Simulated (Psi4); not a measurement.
**InHBr (SMILES [Br][InH]) at UCAM-B3LYP/def2-SVPD (core potential)**

Aim: the vertical ionisation energy of InHBr at UCAM-B3LYP/def2-SVPD (core potential), from 2 runs. 

The results are computed with Psi4 1.11.

## (1) Starting point

InHBr: 3 atoms, total charge 0, spin state doublet. As SMILES, `[Br][InH]`. Geometry: relaxed at PBE0-D4/def2-TZVP.

Bond lengths: Br1–In2 2.511 Å, In2–H3 1.772 Å. Angles: Br1–In2–H3 115.9°.

## (2) A single-point energy at UCAM-B3LYP/def2-SVPD (core potential)

File brhin.xyz:

```xyz
3
BrHIn
Br     1.752400    -0.309300     0.917000
In    -0.424600    -0.617800    -0.295300
H     -1.338700     0.862200    -0.635000
```

File calc.py:

```python
import psi4

psi4.set_memory('1600 MB')
psi4.set_num_threads(1)
psi4.set_output_file('psi4.out', False)

with open('brhin.xyz') as f:
    atoms = ''.join(f.readlines()[2:])
mol = psi4.geometry('0 2\n' + atoms + 'symmetry c1\nno_reorient\nno_com')

options = {'basis': 'def2-SVPD', 'reference': 'uks', 'puream': True, 'e_convergence': 1e-09, 'd_convergence': 1e-08, 'scf_type': 'pk', 'dft_radial_points': 99, 'dft_spherical_points': 590, 'maxiter': 200}
psi4.set_options(options)

e_tot, wfn = psi4.energy("cam-b3lyp", return_wfn=True)
print(f'cam-b3lyp energy: {e_tot:.10f} Eh')
```

Command:

```console
$ python calc.py
```

psi4.out:

```text
Psi4 1.11 release

   => Loading Basis Set <=

    Name: DEF2-SVPD
    Role: ORBITAL
    Keyword: BASIS

    !!!  WARNING: ECP capability is in beta. Please check occupations closely.  !!!

         ---------------------------------------------------------
                                   SCF
                              UKS Reference
                        1 Threads,   1525 MiB Core
         ---------------------------------------------------------

  ==> Geometry <==

    Molecular point group: c1
    Full point group: C1

    Geometry (in Angstrom), charge = 0, multiplicity = 2:

       Center              X                  Y                   Z               Mass
    ------------   -----------------  -----------------  -----------------  -----------------
         BR           1.752400000000    -0.309300000000     0.917000000000    78.918337600000
         IN          -0.424600000000    -0.617800000000    -0.295300000000   114.903878776000
         H           -1.338700000000     0.862200000000    -0.635000000000     1.007825032230

  Running in c1 symmetry.

  Rotational constants: A =      0.32413  B =      0.04932  C =      0.04281 [cm^-1]
  Rotational constants: A =   9717.25045  B =   1478.55104  C =   1283.28917 [MHz]
  Nuclear repulsion =  166.249835763362228

  Charge       = 0
  Multiplicity = 2
  Electrons    = 57
  Nalpha       = 29
  Nbeta        = 28

  ==> Algorithm <==

  SCF Algorithm Type is PK.
  DIIS enabled.
  MOM disabled.
  Fractional occupation disabled.
  Guess Type is SAD.
  Energy threshold   = 1.00e-09
  Density threshold  = 1.00e-08
  Integral threshold = 1.00e-12

  ==> Primary Basis <==

  Basis Set: DEF2-SVPD
    Blend: DEF2-SVPD
    Number of shells: 31
    Number of basis functions: 81
    Number of Cartesian functions: 88
    Spherical Harmonics?: true
    Max angular momentum: 2

  Core potential: DEF2-SVPD
    Number of shells: 4
    Number of ECP primitives: 18
    Number of ECP core electrons: 28
    Max angular momentum: 3

  ==> DFT Potential <==

   => LibXC <=

    Version 7.1.2

   => Composite Functional: CAM-B3LYP <=

    CAM-B3LYP Hyb-GGA Exchange-Correlation Functional

    Deriv               =              1
    GGA                 =           TRUE
    Meta                =          FALSE

    Exchange Hybrid     =           TRUE
    MP2 Hybrid          =          FALSE

   => Exchange Functionals <=

    0.3500         Becke 88 [omega = 0.3300]
    0.4600   Short-range recipe for B88 functional - erf [omega = 0.3300]

   => Exact (HF) Exchange <=

    0.4600            HF,LR [omega = 0.3300]
    0.1900               HF

   => Correlation Functionals <=

    0.1900   Vosko, Wilk & Nusair (VWN5)
    0.8100   Lee, Yang & Parr

   => LibXC Density Thresholds  <==

    XC_HYB_GGA_XC_CAM_B3LYP:  1.00E-14

   => Molecular Quadrature <=

    Radial Scheme          =       TREUTLER
    Pruning Scheme         =           NONE
    Nuclear Scheme         =       TREUTLER

    Blocking Scheme        =         OCTREE
    BS radius alpha        =              1
    Pruning alpha          =              1
    Radial Points          =             99
    Spherical Points       =            590
    Total Points           =         168432
    Total Blocks           =           1359
    Max Points             =            255
    Max Functions          =             81
    Weights Tolerance      =       1.00E-15

  ==> Integral Setup <==

  Using in-core PK algorithm.
   Calculation information:
      Number of atoms:                   3
      Number of AO shells:              31
      Number of primitives:             64
      Number of atomic orbitals:        88
      Number of basis functions:        81

      Integral cutoff                 1.00e-12
      Number of threads:                 1

  Performing in-core PK
  Using 16548543 doubles for integral storage.
  We computed 117945 shell quartets total.
  Whereas there are 123256 unique shell quartets.

  Computing range-separated integrals for PK
  We computed 117945 wK shell quartets total.
  Whereas there are 123256 wK unique shell quartets.

  ==> DiskJK: Disk-Based J/K Matrices <==

    J tasked:                  Yes
    K tasked:                  Yes
    wK tasked:                 Yes
    Omega:               3.300E-01
    Memory [MiB]:              834
    Schwarz Cutoff:          1E-12

  Cached 100.0% of DFT collocation blocks in 0.303 [GiB].

  Minimum eigenvalue in the overlap matrix is 2.9471319659E-03.
  Reciprocal condition number of the overlap matrix is 5.9738684849E-04.
    Using symmetric orthogonalization.

  ==> Pre-Iterations <==

  SCF Guess: Superposition of Atomic Densities via on-the-fly atomic UHF (no occupation information).

   -------------------------
    Irrep   Nso     Nmo
   -------------------------
     A         81      81
   -------------------------
    Total      81      81
   -------------------------

  ==> Iterations <==

                        Total Energy        Delta E     RMS |[F,P]|

   @UKS iter SAD: -2762.31315644030656   -2.76231e+03   0.00000e+00
   @UKS iter   1: -2764.33772680920993   -2.02457e+00   1.69882e-02 DIIS/ADIIS
   @UKS iter   2: -2764.42239456084189   -8.46678e-02   1.53059e-02 DIIS/ADIIS
   @UKS iter   3: -2764.69327781885022   -2.70883e-01   9.62201e-04 DIIS/ADIIS
   @UKS iter   4: -2764.69674557115468   -3.46775e-03   2.99260e-04 DIIS/ADIIS
   @UKS iter   5: -2764.69711917200220   -3.73601e-04   4.77132e-05 DIIS
   @UKS iter   6: -2764.69714985206838   -3.06801e-05   2.43498e-05 DIIS
   @UKS iter   7: -2764.69715872607912   -8.87401e-06   6.51676e-06 DIIS
   @UKS iter   8: -2764.69715972889935   -1.00282e-06   2.82423e-06 DIIS
   @UKS iter   9: -2764.69715996814784   -2.39248e-07   9.91775e-07 DIIS
   @UKS iter  10: -2764.69715999182881   -2.36810e-08   3.17876e-07 DIIS
   @UKS iter  11: -2764.69715999428172   -2.45291e-09   8.48349e-08 DIIS
   @UKS iter  12: -2764.69715999443270   -1.50976e-10   2.55018e-08 DIIS
   @UKS iter  13: -2764.69715999444452   -1.18234e-11   9.42908e-09 DIIS
  Energy and wave function converged.

  ==> Post-Iterations <==

   Electrons on quadrature grid:
      Nalpha   =   29.0000005006 ; deviation = 5.006e-07
      Nbeta    =   28.0000005149 ; deviation = 5.149e-07
      Ntotal   =   57.0000010155 ; deviation = 1.016e-06

   @Spin Contamination Metric:   8.434424500E-03
   @S^2 Expected:                7.500000000E-01
   @S^2 Observed:                7.584344245E-01
   @S   Expected:                5.000000000E-01
   @S   Observed:                5.000000000E-01

    Orbital Energies [Eh]
    ---------------------

    Alpha Occupied:

       1A   -482.838987     2A    -62.513806     3A    -56.347047
       4A    -56.345239     5A    -56.345056     6A     -8.741974
       7A     -6.572941     8A     -6.566714     9A     -6.566047
      10A     -4.778141    11A     -3.185684    12A     -3.180373
      13A     -3.177336    14A     -2.689760    15A     -2.688167
      16A     -2.687629    17A     -2.682851    18A     -2.682836
      19A     -0.877698    20A     -0.866769    21A     -0.864925
      22A     -0.862293    23A     -0.860597    24A     -0.814242
      25A     -0.499064    26A     -0.391729    27A     -0.350506
      28A     -0.349450    29A     -0.274062

    Alpha Virtual:

      30A     -0.048375    31A      0.011045    32A      0.023673
      33A      0.057059    34A      0.076731    35A      0.080740
      36A      0.090803    37A      0.097224    38A      0.102012
      39A      0.107363    40A      0.122944    41A      0.147757
      42A      0.151061    43A      0.195730    44A      0.222233
      45A      0.229689    46A      0.231567    47A      0.242428
      48A      0.264998    49A      0.275380    50A      0.298140
      51A      0.308424    52A      0.330702    53A      0.404748
      54A      0.433320    55A      0.482801    56A      0.513526
      57A      0.519747    58A      0.582711    59A      0.615218
      60A      0.703607    61A      0.793115    62A      0.800803
      63A      0.805017    64A      0.827627    65A      0.836702
      66A      0.837702    67A      0.861176    68A      0.922578
      69A      1.129926    70A      1.709572    71A      1.731269
      72A      1.891917    73A      3.634847    74A      3.636489
      75A      3.658077    76A      3.661699    77A      3.729069
      78A     15.979872    79A     16.483896    80A     17.365756
      81A     60.871153

    Beta Occupied:

       1A   -482.838590     2A    -62.513589     3A    -56.346351
       4A    -56.345089     5A    -56.344770     6A     -8.741366
       7A     -6.571623     8A     -6.566435     9A     -6.565499
      10A     -4.775971    11A     -3.183840    12A     -3.178167
      13A     -3.175520    14A     -2.688790    15A     -2.687415
      16A     -2.686717    17A     -2.682531    18A     -2.682505
      19A     -0.874569    20A     -0.862114    21A     -0.861791
      22A     -0.859404    23A     -0.856630    24A     -0.808965
      25A     -0.472124    26A     -0.363722    27A     -0.348876
      28A     -0.343908

    Beta Virtual:

      29A     -0.098382    30A     -0.038970    31A      0.015079
      32A      0.024848    33A      0.067372    34A      0.076058
      35A      0.081000    36A      0.092186    37A      0.096713
      38A      0.102879    39A      0.106193    40A      0.127542
      41A      0.150533    42A      0.157229    43A      0.201991
      44A      0.222872    45A      0.230970    46A      0.233160
      47A      0.246895    48A      0.266213    49A      0.280691
      50A      0.307285    51A      0.315305    52A      0.339813
      53A      0.407127    54A      0.444144    55A      0.493046
      56A      0.522351    57A      0.524684    58A      0.591086
      59A      0.622183    60A      0.706358    61A      0.802802
      62A      0.806809    63A      0.818223    64A      0.829110
      65A      0.839568    66A      0.841684    67A      0.869757
      68A      0.931060    69A      1.134421    70A      1.746692
      71A      1.768428    72A      1.925987    73A      3.636032
      74A      3.637702    75A      3.659984    76A      3.664234
      77A      3.731830    78A     15.981963    79A     16.488153
      80A     17.366955    81A     60.863538

    Final Occupation by Irrep:
              A
    DOCC [    28 ]
    SOCC [     1 ]
    NA   [    29 ]
    NB   [    28 ]

  @UKS Final Energy: -2764.69715999444452

   => Energetics <=

    Nuclear Repulsion Energy =            166.2498357633622277
    One-Electron Energy =               -4249.5802976335453423
    Two-Electron Energy =                1402.4381148886407118
    DFT Exchange-Correlation Energy =     -83.8048130129016897
    Empirical Dispersion Energy =           0.0000000000000000
    VV10 Nonlocal Energy =                  0.0000000000000000
    Total Energy =                      -2764.6971599944445188

  UHF NO Occupations:
  HONO-2 :   27  A 1.9993818
  HONO-1 :   28  A 1.9965307
  HONO-0 :   29  A 1.0000000
  LUNO+0 :   30  A 0.0034693
  LUNO+1 :   31  A 0.0006182
  LUNO+2 :   32  A 0.0000741
  LUNO+3 :   33  A 0.0000336

Computation Completed

Properties will be evaluated at   0.000000,   0.000000,   0.000000 [a0]

Properties computed using the SCF density matrix

 Multipole Moments:

 ------------------------------------------------------------------------------------
     Multipole            Electronic (a.u.)      Nuclear  (a.u.)        Total (a.u.)
 ------------------------------------------------------------------------------------

 L = 1.  Multiply by 2.5417464519 to convert [e a0] to [Debye]
 Dipole X            :        -97.4741096           96.5247538           -0.9493557
 Dipole Y            :         43.0579306          -43.3448371           -0.2869065
 Dipole Z            :        -48.2767210           47.7320253           -0.5446957
 Magnitude           :                                                    1.1314968

 ------------------------------------------------------------------------------------

	total time  =         13 seconds =       0.22 minutes
```

On the terminal:

```text
cam-b3lyp energy: -2764.6971599944 Eh
```

It took 14 s on 1 thread of AMD EPYC 7R43 (Zen 3), shared host; peak memory 0.65 GiB.

[end of part 1 of 2]
